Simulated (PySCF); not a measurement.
# C6H12FN: runs on many settings, part 3 of 3

PySCF 2.14.0. Atoms count from 0. Earlier steps stand in the parts before.

### Step 5. Spin-spin couplings: wB97X/pcSseg-0

The job: settings as JSON, then the geometry in Å.

```
{"job": {"kind": "j", "xc": "wB97X", "basis": "pcSseg-0"}, "charge": 0, "multiplicity": 1}
C     -1.559346     1.372939     0.053885
C     -1.170997     0.133100    -0.748754
C     -1.734605    -1.135508    -0.114629
C      0.348635     0.027348    -0.946400
F      0.739606     1.018713    -1.832671
C      1.183655     0.174255     0.327100
C      2.620833    -0.178583     0.064340
N      3.334542    -1.011171     0.666925
H     -1.077293     2.256013    -0.358673
H     -1.274730     1.267701     1.098289
H     -2.635605     1.519498     0.010388
H     -1.591442     0.232808    -1.756297
H     -1.449663    -2.015645    -0.686832
H     -1.378018    -1.256293     0.905759
H     -2.819862    -1.081751    -0.086644
H      0.588540    -0.921766    -1.446564
H      1.139212     1.216940     0.650650
H      0.772218    -0.463859     1.111178
H      3.085390     0.357944    -0.758099
H      2.873782    -1.502003     1.434315
```

Level: wB97X/pcSseg-0 indirect spin-spin coupling, non-relativistic, gas phase.

What it wrote:

```text
coarse grid: 16104 points
cycle   1  E = -389.4149411015  dE =  1.158e+00  |g| = 6.180e-01  |ddm| = 4.141e+00
cycle   2  E = -389.4254997250  dE = -1.056e-02  |g| = 6.879e-01  |ddm| = 1.485e+00
cycle   3  E = -389.5075657906  dE = -8.207e-02  |g| = 3.797e-02  |ddm| = 7.327e-01
cycle   4  E = -389.5080811268  dE = -5.153e-04  |g| = 2.884e-02  |ddm| = 8.828e-02
cycle   5  E = -389.5082653608  dE = -1.842e-04  |g| = 5.604e-03  |ddm| = 4.415e-02
cycle   6  E = -389.5082760498  dE = -1.069e-05  |g| = 2.928e-03  |ddm| = 1.452e-02
cycle   7  E = -389.5082783587  dE = -2.309e-06  |g| = 4.986e-04  |ddm| = 7.754e-03
final grid: 154312 points
cycle   8  E = -389.4625012551  dE = -4.552e-05  |g| = 3.624e-03  |ddm| = 2.424e-02
cycle   9  E = -389.4625030977  dE = -1.843e-06  |g| = 3.128e-03  |ddm| = 7.018e-03
cycle  10  E = -389.4625046725  dE = -1.575e-06  |g| = 4.002e-04  |ddm| = 2.989e-03
cycle  11  E = -389.4625047238  dE = -5.125e-08  |g| = 2.193e-04  |ddm| = 9.609e-04
cycle  12  E = -389.4625047358  dE = -1.205e-08  |g| = 3.565e-05  |ddm| = 2.974e-04
cycle  13  E = -389.4625047363  dE = -4.392e-10  |g| = 2.315e-05  |ddm| = 8.403e-05
converged SCF energy = -389.4625047363

Indirect spin-spin couplings (Hz)
  i      j    bonds     total        FC       PSO       DSO        SD
  0 C    1 C    1     65.489    65.393    -0.147     0.243         -
  0 C    2 C    2     -0.831    -0.692    -0.150     0.011         -
  0 C    3 C    2     -3.238    -3.251    -0.039     0.052         -
  0 C    4 F    3      1.356     1.710    -0.286     0.035    -0.103
  0 C    5 C    3      4.601     4.598    -0.041     0.044         -
  0 C    8 H    1    126.116   123.810     1.437     0.869         -
  0 C    9 H    1    123.097   120.685     1.529     0.883         -
  0 C   10 H    1    126.971   124.636     1.519     0.817         -
  0 C   11 H    2     -5.276    -5.352     0.114    -0.037         -
  0 C   12 H    3      9.100     9.350     0.167    -0.417         -
  0 C   13 H    3      3.243     3.207    -0.015     0.051         -
  0 C   14 H    3      1.835     1.803    -0.000     0.032         -
  0 C   15 H    3      5.010     5.216     0.196    -0.402         -
  0 C   16 H    4      0.658     0.424    -0.093     0.326         -
  1 C    2 C    1     63.856    63.706    -0.087     0.237         -
  1 C    3 C    1     72.410    72.864    -0.781     0.326         -
  1 C    4 F    2     49.901    48.951    -0.390     0.146     1.195
  1 C    5 C    2      0.180     0.176    -0.048     0.052         -
  1 C    6 C    3      5.122     5.135     0.022    -0.034         -
  1 C    8 H    2     -5.090    -5.222     0.114     0.019         -
  1 C    9 H    2     -5.352    -5.494     0.135     0.006         -
  1 C   10 H    2     -4.623    -4.736     0.128    -0.015         -
  1 C   11 H    1    126.563   123.966     1.323     1.274         -
  1 C   12 H    2     -4.324    -4.422     0.122    -0.024         -
  1 C   13 H    2     -5.460    -5.611     0.157    -0.006         -
  1 C   14 H    2     -4.740    -4.874     0.154    -0.021         -
  1 C   15 H    2     -2.422    -2.488    -0.045     0.112         -
  1 C   16 H    3      1.703     1.645    -0.008     0.066         -
  1 C   17 H    3      1.380     1.243    -0.073     0.211         -
  1 C   18 H    4     -0.319    -0.210     0.104    -0.213         -
  1 C   19 H    5      0.152     0.187     0.050    -0.085         -
  2 C    3 C    2      2.254     2.295    -0.102     0.061         -
  2 C    4 F    3     17.827    18.144    -0.713    -0.256     0.652
  2 C    5 C    3      0.582     0.554     0.006     0.021         -
  2 C    8 H    3      9.488     9.726     0.174    -0.413         -
  2 C    9 H    3      3.699     3.640    -0.015     0.075         -
  2 C   10 H    3      1.560     1.546     0.017    -0.003         -
  2 C   11 H    2     -6.154    -6.215     0.119    -0.058         -
  2 C   12 H    1    124.430   122.090     1.528     0.811         -
  2 C   13 H    1    122.865   120.471     1.544     0.850         -
  2 C   14 H    1    127.999   125.718     1.489     0.792         -
  2 C   15 H    3      2.450     2.309    -0.032     0.173         -
  2 C   17 H    4      0.777     0.628    -0.149     0.298         -
  3 C    4 F    1   -219.506  -279.104    34.997     1.144    23.457
  3 C    5 C    1     73.243    73.656    -0.727     0.314         -
  3 C    6 C    2     -5.624    -5.609    -0.097     0.082         -
  3 C    7 N    3     -2.498    -2.499    -0.089     0.015     0.074
  3 C    8 H    3      2.732     2.639    -0.095     0.189         -
  3 C    9 H    3      1.430     1.421    -0.086     0.095         -
  3 C   10 H    3      8.249     8.427     0.144    -0.323         -
  3 C   11 H    2     -8.400    -8.522    -0.081     0.203         -
  3 C   12 H    3      3.510     3.354    -0.087     0.243         -
  3 C   13 H    3      1.663     1.522    -0.025     0.166         -
  3 C   14 H    3     12.126    12.272     0.154    -0.299         -
  3 C   15 H    1    149.129   147.577     0.091     1.461         -
  3 C   16 H    2     -9.360    -9.540     0.015     0.165         -
  3 C   17 H    2     -1.884    -2.081     0.010     0.187         -
  3 C   18 H    3      1.802     1.719    -0.068     0.151         -
  3 C   19 H    4     -1.446    -1.421     0.046    -0.071         -
  4 F    5 C    2     48.127    47.236    -0.357     0.117     1.131
  4 F    6 C    3      4.945     5.343    -0.355     0.135    -0.177
  4 F    7 N    4     -0.589    -0.602    -0.075     0.089    -0.001
  4 F    8 H    4      1.638     1.234    -0.615     1.184    -0.165
  4 F    9 H    4      0.358     0.056     1.297    -0.696    -0.299
  4 F   11 H    3     16.086    14.398     1.664     0.696    -0.672
  4 F   12 H    4     -0.185    -0.315     0.853    -0.743     0.020
  4 F   13 H    4     -1.572    -0.743     0.255    -1.112     0.028
  4 F   14 H    4      2.463     2.886     0.728    -1.172     0.021
  4 F   15 H    2     56.991    51.495     9.504    -0.193    -3.816
  4 F   16 H    3     16.939    15.174     1.745     0.541    -0.521
  4 F   17 H    3     31.398    32.628     0.769    -1.682    -0.317
  4 F   18 H    4      2.333     1.709    -0.392     1.158    -0.142
  4 F   19 H    5      0.583     0.990     0.748    -0.992    -0.163
  5 C    6 C    1     73.012    74.041    -1.296     0.267         -
  5 C    7 N    2      5.252     4.329     0.927     0.020    -0.024
  5 C    8 H    4      0.170     0.114    -0.061     0.118         -
  5 C    9 H    4      0.654     0.403    -0.101     0.352         -
  5 C   10 H    4      0.575     0.703     0.126    -0.254         -
  5 C   11 H    3      4.381     4.571     0.167    -0.357         -
  5 C   13 H    4      0.517     0.342    -0.109     0.284         -
  5 C   14 H    4     -0.261    -0.145     0.123    -0.239         -
  5 C   15 H    2     -1.306    -1.372    -0.005     0.071         -
  5 C   16 H    1    126.647   124.082     1.396     1.168         -
  5 C   17 H    1    120.174   117.504     1.501     1.170         -
  5 C   18 H    2     11.731    11.843    -0.022    -0.089         -
  5 C   19 H    3     11.029    11.267    -0.334     0.096         -
  6 C    7 N    1    -30.454   -37.961     9.360    -0.067    -1.786
  6 C   10 H    5     -0.214    -0.082     0.102    -0.235         -
  6 C   15 H    3      4.199     3.915    -0.020     0.304         -
  6 C   16 H    2     -9.871    -9.911    -0.034     0.074         -
  6 C   17 H    2     -6.309    -5.950    -0.356    -0.003         -
  6 C   18 H    1    179.479   178.527    -0.140     1.091         -
  6 C   19 H    2     -9.380    -5.500    -3.253    -0.626         -
  7 N   16 H    3     -3.090    -3.353     0.115     0.147     0.000
  7 N   17 H    3     -1.186    -1.700     0.437     0.008     0.069
  7 N   18 H    2    -12.367   -14.197     1.657     0.196    -0.022
  7 N   19 H    1    -47.076   -47.122     0.039    -0.342     0.349
  8 H    9 H    2     -9.858    -8.744     0.873    -1.988         -
  8 H   10 H    2    -10.728    -9.536     0.932    -2.124         -
  8 H   11 H    3      1.451     1.577     0.022    -0.148         -
  8 H   12 H    4      0.714     1.654     0.779    -1.719         -
  8 H   13 H    4     -0.913    -0.106     0.570    -1.377         -
  8 H   14 H    4     -0.763     0.086     0.615    -1.464         -
  8 H   15 H    4     -1.234    -0.258     0.668    -1.645         -
  8 H   16 H    5      1.006     0.001    -0.802     1.807         -
  8 H   17 H    5     -0.345     0.011     0.211    -0.566         -
  8 H   19 H    7     -0.348    -0.006     0.229    -0.571         -
  9 H   10 H    2    -10.440    -9.276     0.913    -2.077         -
  9 H   11 H    3      6.237     7.716     1.029    -2.508         -
  9 H   12 H    4     -0.842     0.002     0.597    -1.441         -
  9 H   13 H    4      0.749    -0.047    -0.763     1.559         -
  9 H   14 H    4     -0.343    -0.094     0.042    -0.291         -
  9 H   15 H    4     -1.089    -0.297     0.624    -1.417         -
  9 H   16 H    5      1.293     0.098    -0.976     2.170         -
  9 H   17 H    5      0.974     0.029    -0.803     1.749         -
  9 H   18 H    6     -0.287     0.018     0.321    -0.626         -
 10 H   11 H    3      2.958     2.933    -0.118     0.143         -
 10 H   12 H    4     -0.897    -0.050     0.603    -1.451         -
 10 H   13 H    4     -0.559    -0.159     0.165    -0.565         -
 10 H   14 H    4      0.600     0.019    -0.578     1.160         -
 10 H   15 H    4     -0.416     0.464     0.772    -1.652         -
 10 H   16 H    5     -0.358     0.129     0.379    -0.865         -
 10 H   17 H    5     -0.488    -0.000     0.357    -0.844         -
 10 H   18 H    6     -0.499     0.034     0.440    -0.974         -
 10 H   19 H    7     -0.371    -0.018     0.264    -0.618         -
 11 H   12 H    3      1.708     1.838    -0.001    -0.129         -
 11 H   13 H    3      6.904     8.400     1.036    -2.532         -
 11 H   14 H    3      2.886     2.965    -0.052    -0.028         -
 11 H   15 H    3      1.815     1.704    -0.028     0.139         -
 11 H   16 H    4     -1.069    -0.336     0.592    -1.326         -
 11 H   17 H    4     -0.861    -0.039     0.666    -1.487         -
 11 H   18 H    5     -0.506     0.010     0.403    -0.918         -
 11 H   19 H    6     -0.514    -0.038     0.360    -0.836         -
 12 H   13 H    2     -9.793    -8.604     0.914    -2.102         -
 12 H   14 H    2    -10.654    -9.366     0.970    -2.258         -
 12 H   15 H    4      1.116    -0.014    -0.912     2.042         -
 12 H   16 H    5     -0.623     0.006     0.533    -1.162         -
 12 H   17 H    5      0.188     0.020    -0.213     0.382         -
 12 H   18 H    6     -0.316    -0.007     0.278    -0.587         -
 13 H   14 H    2    -10.567    -9.376     0.930    -2.121         -
 13 H   15 H    4     -0.197    -0.126     0.020    -0.092         -
 13 H   17 H    5      1.623    -0.080    -1.307     3.011         -
 13 H   18 H    6     -0.362     0.047     0.369    -0.777         -
 13 H   19 H    7      0.406    -0.002    -0.319     0.727         -
 14 H   15 H    4     -0.684    -0.021     0.534    -1.197         -
 14 H   16 H    5     -0.431     0.133     0.483    -1.047         -
 14 H   17 H    5     -0.301     0.064     0.264    -0.630         -
 14 H   18 H    6     -0.520     0.030     0.467    -1.017         -
 14 H   19 H    7     -0.261    -0.003     0.188    -0.445         -
 15 H   16 H    3      5.543     6.926     1.022    -2.405         -
 15 H   17 H    3      0.358     0.462     0.112    -0.215         -
 15 H   18 H    4      0.154    -0.078    -0.162     0.394         -
 16 H   17 H    2    -10.452    -9.765     0.756    -1.443         -
 16 H   18 H    3      1.370     1.469     0.132    -0.231         -
 16 H   19 H    4     -2.447    -1.788     0.249    -0.908         -
 17 H   18 H    3      4.001     5.543     1.007    -2.549         -
 17 H   19 H    4      0.371    -0.549    -1.136     2.056         -
 18 H   19 H    3     13.572    16.889     0.666    -3.983         -
```

Wall time 24 s (1 thread of Arm Neoverse V2, shared host); peak memory 0.7 GiB.

This basis has no tight s functions, so the Fermi-contact terms are rough.

In short: J(C3,F4) -219.5 Hz, J(C6,H18) 179.5 Hz, J(C3,H15) 149.1 Hz (means over like pairs).

### Step 6. Shielding tensors: HSE06/pcSseg-1 in dichloromethane

Settings changed since step 5:

```diff
@@ -1,2 +1,2 @@
-{"job": {"kind": "j", "xc": "wB97X", "basis": "pcSseg-0"}, "charge": 0, "multiplicity": 1}
+{"job": {"kind": "nmr", "xc": "HSE06", "basis": "pcSseg-1", "solvent": "dichloromethane", "pop": false, "grid": 4}, "charge": 0, "multiplicity": 1}
 C     -1.559346     1.372939     0.053885
```

Method: GIAO HSE06/pcSseg-1 NMR shielding, non-relativistic, IEF-PCM dichloromethane.

What it wrote:

```text
coarse grid: 16104 points
cycle   1  E = -389.8506170323  dE =  7.304e-01  |g| = 6.300e-01  |ddm| = 3.770e+00
cycle   2  E = -389.7853738516  dE =  6.524e-02  |g| = 8.752e-01  |ddm| = 1.136e+00
cycle   3  E = -389.9305509034  dE = -1.452e-01  |g| = 1.273e-01  |ddm| = 6.773e-01
cycle   4  E = -389.9338957274  dE = -3.345e-03  |g| = 4.606e-02  |ddm| = 1.197e-01
cycle   5  E = -389.9343480245  dE = -4.523e-04  |g| = 1.214e-02  |ddm| = 3.900e-02
cycle   6  E = -389.9343734056  dE = -2.538e-05  |g| = 3.890e-03  |ddm| = 1.106e-02
cycle   7  E = -389.9343761640  dE = -2.758e-06  |g| = 6.827e-04  |ddm| = 3.122e-03
final grid: 416856 points
cycle   8  E = -389.9936544293  dE = -6.980e-05  |g| = 1.275e-02  |ddm| = 4.167e-02
cycle   9  E = -389.9936221235  dE =  3.231e-05  |g| = 1.878e-02  |ddm| = 2.321e-02
cycle  10  E = -389.9936845273  dE = -6.240e-05  |g| = 1.351e-03  |ddm| = 1.353e-02
cycle  11  E = -389.9936850335  dE = -5.062e-07  |g| = 3.420e-04  |ddm| = 1.149e-03
cycle  12  E = -389.9936850438  dE = -1.032e-08  |g| = 2.084e-04  |ddm| = 3.767e-04
cycle  13  E = -389.9936849971  dE =  4.672e-08  |g| = 3.170e-05  |ddm| = 1.583e-04
cycle  14  E = -389.9936849973  dE = -2.050e-10  |g| = 7.766e-06  |ddm| = 2.947e-05
converged SCF energy = -389.9936849973

GIAO shielding tensors (ppm)
atom      isotropic    diamagn.    paramagn.     s11        s22        s33       span
  0 C      170.350     249.175     -78.825    160.282    164.536    186.231     25.949
  1 C      148.757     247.452     -98.695    135.290    150.565    160.416     25.126
  2 C      167.028     249.269     -82.241    152.364    159.745    188.976     36.612
  3 C       86.100     248.188    -162.088     51.915     72.575    133.809     81.894
  4 F      383.888     477.335     -93.448    354.970    375.488    421.205     66.235
  5 C      140.736     251.808    -111.071    126.072    138.396    157.741     31.669
  6 C        5.584     251.161    -245.576   -114.641      2.786    128.608    243.249
  7 N      -78.396     323.441    -401.838   -377.155    -86.160    228.126    605.280
  8 H       30.370      31.140      -0.769     25.448     29.148     36.515     11.067
  9 H       31.082      31.835      -0.753     27.285     30.017     35.944      8.659
 10 H       30.693      29.818       0.875     26.294     28.070     37.715     11.421
 11 H       29.568      32.267      -2.700     26.486     27.407     34.811      8.325
 12 H       30.681      31.061      -0.381     26.294     28.114     37.633     11.339
 13 H       31.079      32.065      -0.986     26.962     30.230     36.046      9.084
 14 H       30.519      29.843       0.676     26.159     27.964     37.435     11.276
 15 H       26.958      33.389      -6.430     24.650     27.460     28.765      4.116
 16 H       29.049      32.348      -3.299     25.736     30.184     31.227      5.491
 17 H       29.759      34.132      -4.373     25.308     30.993     32.976      7.668
 18 H       23.491      28.060      -4.569     20.820     20.871     28.782      7.962
 19 H       21.141      35.200     -14.059     12.366     24.388     26.668     14.301
```

Run time: 60 s. Hardware: 1 thread of Arm Neoverse V2, shared host; peak memory 1.2 GiB.

This run: δ C6 181.5, C3 100.9, C5 46.3, C1 38.3, H19 10.56, H18 8.20 ppm.

### Step 7. Side by side: NMR shifts

Shifts (ppm) of some atoms, chosen among heavy atoms and hydrogens apart, with basis size and wall time:

| run | C6 | C3 | C5 | C1 | C0 | H19 | H17 | functions | time |
| --- | --- | --- | --- | --- | --- | --- | --- | --- | --- |
| PBE0/pcSseg-1 | 175.5 | 99.1 | 46.1 | 37.0 | 16.5 | 10.76 | 1.49 | 196 | 35 s |
| HSE06/pcSseg-1 in dichloromethane | 181.5 | 100.9 | 46.3 | 38.3 | 16.7 | 10.56 | 1.94 | 196 | 60 s |

### Step 8. Side by side: spin-spin couplings

Couplings (Hz), each a mean over the pairs like the one named, with basis size and wall time:

| run | C3–F4 | C6–H18 | C3–H15 | C5–H16 | C1–H11 | C0–H8 | C2–H12 | functions | time |
| --- | --- | --- | --- | --- | --- | --- | --- | --- | --- |
| LC-wPBE/6-311G** in acetone | -184.9 | 146.7 | 129.5 | 110.8 | 110.8 | 106.1 | 105.9 | 216 | 64 s |
| wB97X/pcSseg-0 | -219.5 | 179.5 | 149.1 | 126.6 | 126.6 | 125.4 | 125.1 | 96 | 24 s |

### Step 9. Results

The summary covers parts 1 to 3.

```
                                                                  quantity                                                value
                                    ¹³C shifts against TMS (PBE0/pcSseg-1)              175.5, 99.1, 46.1, 37.0, 19.9, 16.5 ppm
    ¹H shifts against TMS (PBE0/pcSseg-1, means over atoms taken as alike)  10.76, 8.18, 4.56, 2.55, 2.11, 1.49, 0.98, 0.88 ppm
                                  ¹⁹F shifts against CFCl3 (PBE0/pcSseg-1)                                           -207.1 ppm
                                    ¹⁵N shifts against NH3 (PBE0/pcSseg-1)                                            363.1 ppm
potential on the surface of density 0.002 e/bohr³, 1st and 99th percentile                                   -1.90 V and 1.29 V
                                           lowest singlet (PBE0/def2-SVPD)                          5.20 eV (239 nm), f = 0.002
                                  brightest single state of those computed                          state 6, 7.97 eV, f = 0.168
                                                            lowest triplet                                              4.34 eV
                          largest coupling of the table (LC-wPBE/6-311G**)                             ¹J(C,F) C3–F4, -184.9 Hz
                                                  range of the shift of C6                                   175.5 to 181.5 ppm
                                   range of J(C3,F4), mean over like pairs                                  -219.5 to -184.9 Hz
```

In words: Single values in the summary come from the first sound run of each kind (PBE0/pcSseg-1; PBE0/def2-SVPD; LC-wPBE/6-311G**), which need not be the best level. At PBE0/pcSseg-1: The largest span, 639 ppm, is at N7, where the paramagnetic term is -416 ppm. The lowest singlet, at 5.20 eV, is HOMO→LUMO 0.99 and is weak; of the 6 states computed, the strongest absorption comes from state 6 at 7.97 eV (the last computed, so partners may be missing). The lowest triplet lies 0.86 eV below the lowest singlet (triplets in Tamm-Dancoff, singlets in full TDDFT). At PBE0/def2-SVPD, states above −ε(HOMO) (7.38 eV) lie where TDDFT describes them poorly and they hang on the basis; the brightest is among them. Of the pairs tabulated at LC-wPBE/6-311G**, C3–F4 couples most strongly (-184.9 Hz; Fermi contact -236.9 Hz). Couplings across rotatable bonds belong to this one conformer; where others are populated, the observed values are averages. Among the atoms with a shift in every run: Across the 2 runs the shift of C6 moves most, between 175.5 (PBE0/pcSseg-1) and 181.5 ppm (HSE06/pcSseg-1 in dichloromethane). Each shift counts from a reference computed in the same medium, and that reference moves with the solvent too, so shifts and shieldings show the solvent's effect differently. Couplings from bases without tight functions are rough.
